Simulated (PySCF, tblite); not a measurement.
**C₄H₇FGeO₂: geometry, infrared bands and NMR shifts**

What infrared bands and NMR shifts should C₄H₇FGeO₂ (`C=C[C@@H]1C[O][Ge@H]([F])[O]1`) show?

Programs: tblite 0.8.0 and PySCF 2.14.0, with density-fitted response routines of our own. Each step states its level of theory. These are calculated values for one molecule in the gas phase, unless marked as measured. Atoms count from 0, in the outputs and in this text.

## 1. The molecule as given

15 atoms, charge 0, multiplicity 1; geometry from: force field or distance geometry start.

Bonds of the start (Å): C0–C1 1.32, C1–C2 1.52, C2–C3 1.56, C3–O4 1.41, O4–Ge5 1.77, Ge5–F6 1.76, Ge5–O7 1.76, O7–C2 1.40, C0–H8 1.09, C0–H9 1.09, C1–H10 1.08, C2–H11 1.12, C3–H12 1.09, C3–H13 1.11, Ge5–H14 1.55.

## 2. Geometry optimisation with GFN2-xTB

Job settings and geometry (Å):

```
{"job": {"kind": "relax", "xc": "GFN2-xTB", "basis": "xTB"}, "charge": 0, "multiplicity": 1}
C     -2.514300    -0.177200    -0.252600
C     -1.315800    -0.566200    -0.661700
C     -0.092900    -0.440300     0.239900
C      0.272400     1.061400     0.433700
O      1.569600     1.175700     0.967700
Ge     2.371000    -0.252800     0.286300
F      3.439900     0.210800    -1.034300
O      0.978300    -1.136500    -0.326600
H     -2.666400     0.263300     0.730500
H     -3.382000    -0.294900    -0.904800
H     -1.207100    -1.024600    -1.635800
H     -0.341000    -0.897600     1.226700
H      0.213000     1.606700    -0.513600
H     -0.438400     1.526500     1.144800
H      3.109400    -1.046500     1.392900
```

Launch:

```
$ OMP_NUM_THREADS=1 python probes_run.py task.json out
```

This one command runs all jobs of the session in turn.

Output:

```text
step      E/eV     max force
  0    -733.53446    1.761
  1    -733.64882    0.980
  2    -733.72299    0.562
  3    -733.74601    0.494
  4    -733.76416    0.456
  5    -733.77360    0.341
  6    -733.78331    0.281
  7    -733.79656    0.263
  8    -733.80362    0.249
  9    -733.80865    0.189
 10    -733.81194    0.162
 11    -733.81599    0.193
 12    -733.82027    0.166
 13    -733.82309    0.107
 14    -733.82448    0.100
 15    -733.82558    0.095
 16    -733.82699    0.103
 17    -733.82872    0.122
 18    -733.83042    0.112
 19    -733.83185    0.088
 20    -733.83305    0.088
 21    -733.83434    0.102
 22    -733.83601    0.114
 23    -733.83823    0.127
 24    -733.84096    0.147
 25    -733.84387    0.129
 26    -733.84684    0.125
 27    -733.85007    0.142
 28    -733.85362    0.183
 29    -733.85715    0.155
 30    -733.85981    0.111
 31    -733.86150    0.086
 32    -733.86289    0.082
 33    -733.86441    0.104
 34    -733.86581    0.095
 35    -733.86682    0.068
 36    -733.86757    0.067
 37    -733.86839    0.087
 38    -733.86920    0.108
 39    -733.87010    0.082
 40    -733.87080    0.062
 41    -733.87148    0.041
 42    -733.87178    0.047
 43    -733.87242    0.050
 44    -733.87277    0.045
 45    -733.87307    0.043
 46    -733.87331    0.041
 47    -733.87358    0.047
 48    -733.87387    0.051
 49    -733.87418    0.049
 50    -733.87451    0.048
 51    -733.87480    0.061
 52    -733.87508    0.041
 53    -733.87530    0.035
 54    -733.87547    0.028
 55    -733.87558    0.026
 56    -733.87570    0.026
 57    -733.87581    0.030
 58    -733.87597    0.032
 59    -733.87619    0.041
 60    -733.87652    0.050
 61    -733.87697    0.059
 62    -733.87751    0.062
 63    -733.87764    0.113
 64    -733.87840    0.087
 65    -733.87877    0.068
 66    -733.87962    0.057
 67    -733.87989    0.050
 68    -733.88045    0.066
 69    -733.88095    0.070
 70    -733.88151    0.061
 71    -733.88212    0.061
 72    -733.88241    0.099
 73    -733.88273    0.053
 74    -733.88287    0.034
 75    -733.88303    0.021
 76    -733.88313    0.023
 77    -733.88323    0.017
 78    -733.88330    0.018
 79    -733.88337    0.021
 80    -733.88346    0.022
 81    -733.88360    0.032
 82    -733.88377    0.035
 83    -733.88393    0.039
 84    -733.88407    0.035
 85    -733.88419    0.029
 86    -733.88430    0.026
 87    -733.88441    0.025
 88    -733.88449    0.021
 89    -733.88456    0.019
 90    -733.88462    0.020
 91    -733.88471    0.028
 92    -733.88483    0.032
 93    -733.88497    0.036
 94    -733.88512    0.059
 95    -733.88525    0.034
 96    -733.88540    0.033
 97    -733.88555    0.028
 98    -733.88572    0.037
 99    -733.88593    0.047
100    -733.88617    0.065
101    -733.88644    0.070
102    -733.88681    0.065
103    -733.88720    0.083
104    -733.88788    0.062
105    -733.88855    0.069
106    -733.88904    0.062
107    -733.88966    0.093
108    -733.89029    0.135
109    -733.89204    0.104
110    -733.89409    0.127
111    -733.89575    0.144
112    -733.89830    0.078
113    -733.90078    0.084
114    -733.90315    0.101
115    -733.90455    0.128
116    -733.90639    0.116
117    -733.91003    0.111
118    -733.91184    0.168
119    -733.91412    0.150
120    -733.91666    0.141
121    -733.91800    0.105
122    -733.91879    0.104
123    -733.91947    0.106
124    -733.92032    0.089
125    -733.92088    0.064
126    -733.92153    0.050
127    -733.92199    0.052
128    -733.92236    0.046
129    -733.92265    0.052
130    -733.92290    0.040
131    -733.92313    0.038
132    -733.92332    0.030
133    -733.92347    0.025
134    -733.92355    0.025
135    -733.92359    0.016
136    -733.92363    0.016
137    -733.92365    0.013
138    -733.92366    0.008
```

Hardware: 1 thread of Arm Neoverse N1, shared host.

Relaxation path: (not every step is listed)

| step | energy from step 0 (eV) | largest force (eV/Å) |
| --- | --- | --- |
| 0 | 0.0000 | 1.7614 |
| 1 | -0.1144 | 0.9804 |
| 2 | -0.1885 | 0.5619 |
| 3 | -0.2115 | 0.4942 |
| 4 | -0.2297 | 0.4563 |
| 5 | -0.2391 | 0.3410 |
| 6 | -0.2489 | 0.2810 |
| 7 | -0.2621 | 0.2634 |
| 8 | -0.2692 | 0.2489 |
| 20 | -0.2986 | 0.0877 |
| 32 | -0.3284 | 0.0818 |
| 44 | -0.3383 | 0.0452 |
| 56 | -0.3412 | 0.0258 |
| 68 | -0.3460 | 0.0664 |
| 80 | -0.3490 | 0.0220 |
| 92 | -0.3504 | 0.0316 |
| 104 | -0.3534 | 0.0617 |
| 116 | -0.3719 | 0.1162 |
| 128 | -0.3879 | 0.0455 |
| 133 | -0.3890 | 0.0253 |
| 134 | -0.3891 | 0.0248 |
| 135 | -0.3891 | 0.0158 |
| 136 | -0.3892 | 0.0157 |
| 137 | -0.3892 | 0.0128 |
| 138 | -0.3892 | 0.0081 |

Distances of close pairs at the start and the end, largest changes first:

| bond | before (Å) | after (Å) | change (Å) |
| --- | --- | --- | --- |
| Ge5–H14 | 1.549 | 1.487 | -0.062 |
| C1–C2 | 1.525 | 1.498 | -0.026 |
| C2–O7 | 1.398 | 1.423 | +0.026 |
| C2–H11 | 1.116 | 1.094 | -0.021 |
| Ge5–F6 | 1.761 | 1.741 | -0.020 |
| C0–H9 | 1.092 | 1.076 | -0.016 |
| O4–Ge5 | 1.774 | 1.760 | -0.014 |
| C3–H13 | 1.108 | 1.095 | -0.013 |

The final coordinates are the input of the step that follows.

## 3. Harmonic vibrations with GFN2-xTB

Job settings and geometry (Å):

```
{"job": {"kind": "ir", "xc": "GFN2-xTB", "basis": "xTB"}, "charge": 0, "multiplicity": 1}
C     -2.388876    -0.524436    -0.662130
C     -1.088246    -0.316367    -0.608991
C     -0.306681    -0.176736     0.661837
C      0.317215     1.241353     0.750725
O      1.601600     1.231706     0.153424
Ge     2.243871    -0.406304     0.115816
F      2.594119    -0.818754    -1.538641
O      0.753358    -1.126009     0.695834
H     -2.985258    -0.615565     0.230965
H     -2.911726    -0.611137    -1.598723
H     -0.483779    -0.241020    -1.505287
H     -0.941503    -0.365300     1.533005
H     -0.301037     1.965032     0.215524
H      0.408844     1.543080     1.798943
H      3.483684    -0.771554     0.850891
```

Output:

```text
mode    cm-1     km/mol
  1      56.4      1.13
  2      69.1      1.42
  3     113.9      4.57
  4     150.4      7.63
  5     213.2     34.67
  6     297.9      3.52
  7     324.2     23.06
  8     351.7      7.13
  9     421.4     52.12
 10     470.7      7.58
 11     477.2    146.07
 12     519.0    134.28
 13     591.7     11.95
 14     617.7     72.00
 15     672.7      8.86
 16     748.7     64.89
 17     854.9     15.82
 18     902.0      9.63
 19     959.1     30.00
 20     967.4      6.85
 21    1013.4     21.94
 22    1033.7     77.43
 23    1045.7    112.61
 24    1141.2      5.82
 25    1197.9      1.40
 26    1224.6      2.89
 27    1246.7      6.34
 28    1297.1      8.97
 29    1298.4      3.58
 30    1409.9      1.03
 31    1470.3      1.19
 32    1716.9      2.46
 33    2021.2    188.92
 34    2919.7     26.00
 35    2934.9     61.11
 36    2967.6     28.34
 37    3040.7     19.94
 38    3101.0     18.94
 39    3132.5     29.25
```

Hardware: 1 thread of Arm Neoverse N1, shared host.

The strongest bands and the atoms that carry them (share of the mass-weighted mode):

| cm⁻¹ | km/mol | atoms |
| --- | --- | --- |
| 477 | 146.1 | F6 71 %, Ge5 24 % |
| 519 | 134.3 | O7 27 %, O4 27 %, Ge5 18 % |
| 618 | 72.0 | H14 87 % |
| 749 | 64.9 | C3 33 %, O7 20 %, C2 13 %, O4 12 % |
| 1034 | 77.4 | C2 44 %, O7 19 % |
| 1046 | 112.6 | C3 46 %, O4 26 %, C2 17 % |
| 2021 | 188.9 | H14 99 % |
| 2935 | 61.1 | H11 81 %, H13 11 % |

## 4. Nuclear shieldings: PBE0/pcSseg-1

Settings changed since step 3:

```diff
@@ -1,2 +1,2 @@
-{"job": {"kind": "ir", "xc": "GFN2-xTB", "basis": "xTB"}, "charge": 0, "multiplicity": 1}
+{"job": {"kind": "nmr", "xc": "PBE0", "basis": "pcSseg-1"}, "charge": 0, "multiplicity": 1}
 C     -2.388876    -0.524436    -0.662130
```

Method: GIAO PBE0/pcSseg-1 NMR shielding, non-relativistic, gas phase.

Output:

```text
coarse grid: 61104 points
cycle   1  E = -2482.7575599128  dE =  5.240e-01  |g| = 1.386e+00  |ddm| = 3.711e+00
cycle   2  E = -2482.3888254717  dE =  3.687e-01  |g| = 2.034e+00  |ddm| = 2.075e+00
cycle   3  E = -2483.0009931381  dE = -6.122e-01  |g| = 1.780e-01  |ddm| = 1.410e+00
cycle   4  E = -2483.0056837749  dE = -4.691e-03  |g| = 6.774e-02  |ddm| = 1.412e-01
cycle   5  E = -2483.0063174378  dE = -6.337e-04  |g| = 8.331e-03  |ddm| = 5.161e-02
cycle   6  E = -2483.0063256960  dE = -8.258e-06  |g| = 4.850e-03  |ddm| = 9.517e-03
cycle   7  E = -2483.0063300648  dE = -4.369e-06  |g| = 8.547e-04  |ddm| = 3.604e-03
final grid: 129496 points
cycle   8  E = -2483.0063813994  dE =  1.440e-07  |g| = 1.369e-03  |ddm| = 2.025e-03
cycle   9  E = -2483.0063806240  dE =  7.754e-07  |g| = 2.406e-03  |ddm| = 2.570e-03
cycle  10  E = -2483.0063817570  dE = -1.133e-06  |g| = 1.090e-04  |ddm| = 1.672e-03
cycle  11  E = -2483.0063817589  dE = -1.872e-09  |g| = 2.845e-05  |ddm| = 9.403e-05
cycle  12  E = -2483.0063817590  dE = -1.423e-10  |g| = 7.891e-06  |ddm| = 2.188e-05
converged SCF energy = -2483.0063817590

GIAO shielding tensors (ppm)
atom      isotropic    diamagn.    paramagn.     s11        s22        s33       span
  0 C       66.453     253.626    -187.172    -43.641     79.977    163.025    206.666
  1 C       36.776     257.771    -220.995    -86.126     46.589    149.865    235.991
  2 C      105.169     244.956    -139.787     86.232     92.875    136.400     50.169
  3 C      111.642     245.831    -134.188     83.562    105.160    146.204     62.642
  4 O      280.617     400.528    -119.911    204.143    283.397    354.312    150.170
  5 Ge    1291.945    2756.772   -1464.828   1226.781   1295.371   1353.682    126.901
  6 F      313.919     477.553    -163.634    250.416    295.081    396.259    145.843
  7 O      248.525     402.194    -153.669    188.344    256.296    300.935    112.592
  8 H       26.303      31.022      -4.719     22.519     25.544     30.845      8.327
  9 H       26.333      29.255      -2.923     23.404     25.056     30.537      7.133
 10 H       25.283      32.839      -7.556     21.213     23.268     31.368     10.155
 11 H       27.230      32.247      -5.017     23.934     25.577     32.180      8.246
 12 H       27.521      30.116      -2.595     23.490     26.561     32.514      9.024
 13 H       27.457      30.052      -2.595     21.764     26.030     34.578     12.814
 14 H       25.737      26.953      -1.215     18.251     19.697     39.263     21.012
```

Wall time 67 s (1 thread of Arm Neoverse N1, shared host); peak memory 0.81 GiB.

Shifts follow as δ = σ(reference) − σ, with reference shieldings (ppm) from runs at the same level and on the same kind of geometry: 1H TMS 31.72, 13C TMS 186.9, 19F CFCl3 170.9, 17O H2O 336.1, 73Ge GeMe4 1331. The references are single molecules in the gas phase, so shifts against H2O, NH3, PH3, H3PO4 or CFCl3 are not on the usual liquid scales and can be off by tens of ppm.

| atoms | environment | σ (ppm) | δ (ppm) |
| --- | --- | --- | --- |
| C1 | alkene CH | 36.8 | 150.1 |
| C0 | terminal =CH2 carbon | 66.5 | 120.5 |
| C2 | allylic sp3 CH bonded to O | 105.2 | 81.8 |
| C3 | sp3 CH2 bonded to O | 111.6 | 75.3 |
| H10 | hydrogen on an alkene CH | 25.28 | 6.43 |
| H14 | hydrogen on a germanium bonded to F, 2 O, in a 5-membered ring | 25.74 | 5.98 |
| H8 | hydrogen on a terminal =CH2 carbon | 26.30 | 5.41 |
| H9 | hydrogen on a terminal =CH2 carbon | 26.33 | 5.38 |
| H11 | hydrogen on an allylic sp3 CH bonded to O | 27.23 | 4.49 |
| H13 | hydrogen on an sp3 CH2 bonded to O | 27.46 | 4.26 |
| H12 | hydrogen on an sp3 CH2 bonded to O | 27.52 | 4.20 |
| O7 | oxygen bonded to C, Ge, in a 5-membered ring | 248.5 | 87.6 |
| O4 | oxygen bonded to C, Ge, in a 5-membered ring | 280.6 | 55.5 |
| Ge5 | germanium bonded to F, 2 O, H, in a 5-membered ring | 1292 | 39 |
| F6 | fluorine bonded to Ge | 313.9 | -143.0 |

The run also stored atomic charges by several schemes (e):

| atoms | Mulliken | IAO | Hirshfeld | ESP fit |
| --- | --- | --- | --- | --- |
| C0 | -0.13 | -0.31 | -0.10 | -0.48 |
| C1 | -0.17 | -0.14 | -0.05 | -0.10 |
| C2 | 0.01 | 0.07 | 0.03 | 0.20 |
| C3 | 0.15 | -0.07 | -0.01 | -0.16 |
| O4 | -0.70 | -0.61 | -0.25 | -0.44 |
| Ge5 | 1.28 | 1.41 | 0.60 | 0.97 |
| F6 | -0.49 | -0.52 | -0.25 | -0.36 |
| O7 | -0.68 | -0.61 | -0.25 | -0.50 |

Mayer bond orders: C0–C1 1.98, C1–C2 0.97, C2–C3 1.00, C3–O4 0.89, O4–Ge5 0.86, Ge5–F6 0.82, Ge5–O7 0.88, O7–C2 0.86.

Ring of atoms C2, C3, O4, Ge5, O7: NICS(0) -8.3, NICS(1) -3.0, NICS(1)zz -6.0 ppm (means of both faces).

The fields below are evaluated on a grid from the run's orbitals.

Frontier orbitals at PBE0/pcSseg-1, with the share of their density that lies nearest to each atom:

| orbital | energy (eV) | lies on |
| --- | --- | --- |
| HOMO | -7.83 | C0, C1 about 31 % each; O4 9 % |
| LUMO | -0.04 | C0, C1 about 25 % each; H8, H9, H10 about 7 % each; O7 7 % |

ELF in a plane through or near 4 of the atoms.

Ten even steps from '0' (0.00) to '9' (1.00):
```
0000000000000000000000000000
0000000000000000000000000000
0000000000000000000000000000
0000000000278500000000000000
0000000001999920000000000000
0000000000899920000000000000
0000000000289710000000000000
0000000011146651000021000000
0000110123215963201577300000
0001675312202648645787300000
0003998267121278267435200000
0003998165222035267258500000
0000322211111036666699930000
0000000355300025432489810000
0000002577620001000012100000
0000002466520000000000000000
0000000122100000000000000000
0000000000000000000000000000
0000000000000000000000000000
0000000000000000000000000000
```
The map spans 12.2 Å across and 9.6 Å up, centred on the molecule. Atoms in the plane (x, y in Å): C0 (2.5, -0.5), C1 (1.2, -0.5), Ge5 (-2.2, -0.6), H13 (-0.8, 2.2).

log10 of the density (e/Å³) in the same plane.

Ten even steps from '0' (-4.0) to '9' (1.9):
```
0000000000000000000000000000
0000000000000000000000000000
0000000001122210000000000000
0000000012333321000000000000
0000000013455532110000000000
0000000123466643221100000000
0000011234566654332222100000
0000122344566665433333210000
0001234455556766555554421000
0012345566656676666665421000
0012455689765567777976532000
0012456699755566777876532000
0012345566654456666666532000
0011234566554345555555431000
0000134566643233333333310000
0000124555543122222222100000
0000012344321000000000000000
0000001222210000000000000000
0000000000000000000000000000
0000000000000000000000000000
```
The map spans 12.2 Å across and 9.6 Å up, centred on the molecule. Atoms in the plane (x, y in Å): C0 (2.5, -0.5), C1 (1.2, -0.5), Ge5 (-2.2, -0.6), H13 (-0.8, 2.2).

On the surface of density 0.002 e/bohr³ the electrostatic potential runs from -1.30 V near O7 to 1.82 V near Ge5.

## 5. Summary of results

| quantity | value |
| --- | --- |
| strongest single infrared mode (GFN2-xTB) | 2021 cm⁻¹, 189 km/mol |
| zero-point energy (GFN2-xTB) | 64.3 kcal/mol |
| 13C shifts against TMS (PBE0/pcSseg-1) | 150.1, 120.5, 81.8, 75.3 ppm |
| 1H shifts against TMS (PBE0/pcSseg-1) | 6.43, 5.98, 5.41, 5.38, 4.49, 4.26, 4.20 ppm |
| 17O shifts against H2O (PBE0/pcSseg-1) | 87.6, 55.5 ppm |
| 73Ge shifts against GeMe4 (PBE0/pcSseg-1) | 39 ppm |
| 19F shifts against CFCl3 (PBE0/pcSseg-1) | -143.0 ppm |
| surface potential, least and greatest | -1.30 V and 1.82 V |

The optimisation took 138 steps and gained 0.389 eV; among the close pairs (by a distance rule), Ge5–H14 changed most, from 1.549 to 1.487 Å. All 39 modes are real, so the xTB geometry is a minimum. The strongest single mode, at 2021 cm⁻¹, moves mainly H14. GFN2-xTB is a fitted tight-binding method: band positions and strengths are rough. Its intensities can rank the bands wrongly. The most deshielded carbon is C1 (alkene CH), at 150.1 ppm: the olefinic region. The most deshielded hydrogen is H10 (hydrogen on an alkene CH), at 6.43 ppm: olefinic region. At PBE0/pcSseg-1: Shielding is most anisotropic at C1 (span 236 ppm, paramagnetic term -221 ppm). Spin-orbit coupling is left out, which matters for shieldings and couplings at and beside the heavy atoms.
